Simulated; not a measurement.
# RbZr2Ge4: a trial structure relaxed, part 4 of 4

Where does this trial cell of RbZr2Ge4 go when cell and atoms are let free?

DFT PBE+D3(BJ), scalar-relativistic, plane waves, PAW.

## (6) Changing settings: occupations.method cold, occupations.width 0.05, mixing.algorithm msr1, mixing.beta 0.3, mixing.ndim 8, dr2_threshold 1.0e-06

Input file input.yaml:

```yaml
crystal:
  lattice:
    - [4.8442203668, 0.0, 0.0]
    - [0.0, 4.8442203668, 0.0]
    - [0.0, 0.0, 7.8519811318]
  atoms:
    - { symbol: Rb, position: [0.0, 0.0, 0.5] }
    - { symbol: Zr, position: [0.0, 0.0, 0.0] }
    - { symbol: Zr, position: [0.5, 0.5, 0.0] }
    - { symbol: Ge, position: [0.5, 0.0, 0.1654011107] }
    - { symbol: Ge, position: [0.0, 0.5, 0.8345988893] }
    - { symbol: Ge, position: [0.5, 0.5, 0.3405813502] }
    - { symbol: Ge, position: [0.5, 0.5, 0.6594186498] }
basis:
  ecutwfc: 420
kpoints:
  mp_grid: { grid: [8, 8, 6] }
hamiltonian:
  xc: pbe
  dispersion: d3bj
scf:
  occupations: { method: cold, width: 0.05 }
  mixing: { algorithm: msr1, beta: 0.3, ndim: 8 }
  convergence: { dr2_threshold: 1.0e-06 }
output:
  forces: true
  eigenvalues: true
  stress: true
```

On the command line:

```
$ dft run input.yaml --threads 1 --pin off --max-ram 2560MiB --backend cpu --events-out ev --progress --plain --runs-dir out
```

Output, cut to the lines that bear on the results:

```text
Warning: scf.convergence.dr2_threshold = 1e-6 eV is looser than this run's default, which is 1e-7 eV or tighter. The error in the forces grows as the threshold's square root, so leave the key out unless less accurate forces are enough
Warning: output.stress: scf.convergence.dr2_threshold = 1e-6 eV is looser than the 7e-10 eV advised for a printed stress (1e-10 eV for each atom of the cell: 7). What an SCF threshold leaves in a stress goes as its square root, and in the free energy as the threshold itself, and one [...]
Warning: RAYON_NUM_THREADS=1 ignored (pool sized by the plan → 1); use --threads N
[...]
Pseudopotentials: kind: paw
[...]
--- Forces (eV/Å), atoms counted from 1 ---
  atom   1  Rb    -0.00000000    -0.00000000     0.00000000
  atom   2  Zr     0.00000000     0.00000000    -0.00000000
  atom   3  Zr    -0.00000000     0.00000000     0.00000000
  atom   4  Ge     0.00000000     0.00000000    -0.02072206
  atom   5  Ge     0.00000000     0.00000000     0.02072206
  atom   6  Ge    -0.00000000     0.00000000    -0.03205120
  atom   7  Ge    -0.00000000    -0.00000000     0.03205120
[...]
--- Stress (GPa, compression-positive) ---
        0.024919      -0.000000       0.000000
       -0.000000       0.024919      -0.000000
        0.000000      -0.000000       0.033456
  P = ⅓ Tr σ = 0.0278 GPa (0.278 kbar)
--- Band table (eV; the first three rows and the last of 60) ---
[...]
```

Run time: 74 s. Hardware: 1 thread of Intel Xeon at 2.50GHz (Skylake/Cascade Lake), shared host; peak memory 0.71 GiB.

| run | ending | energy change | pressure (GPa) | gap (eV) | force (eV/Å) | cycles | time |
| --- | --- | --- | --- | --- | --- | --- | --- |
| step 5 | converged | 0 | 0.0 | 0.00 | 0.00 | - | 7.8 min |
| variant | converged | 0.0 meV/atom (σ→0) | 0.0 | 0.00 | 0.03 | 7 | 74 s |

Changing the smearing, mixing and convergence setting moves the energy by 0.0 meV/atom (σ→0 values), and the largest force goes from 0.00 to 0.03 eV/Å. 

## (7) What came out

The summary covers parts 1 to 4. Changes of volume or cell count from the first structure of part 1.

| quantity | value |
| --- | --- |
| symmetry at the end (tolerance 0.05 Å) | space group P-4m2 (No. 115) |
| conventional cell | a = 4.844 Å, b = 4.844 Å, c = 7.852 Å, α = 90.00°, β = 90.00°, γ = 90.00° |
| volume | 26.32 Å³/atom |
| energy over the elements | +0.05 eV/atom |
| gap on the mesh | none (metal) |

What this shows: The space group P-4m2 (No. 115) is kept, and the volume per atom shrinks by 33.2 % from the first guess. The formation energy of this structure is too near zero to say whether it is bound against the elements. No finished test with a distortion of lower symmetry is shown, so the end may be a saddle point. Other magnetic orders were not searched.
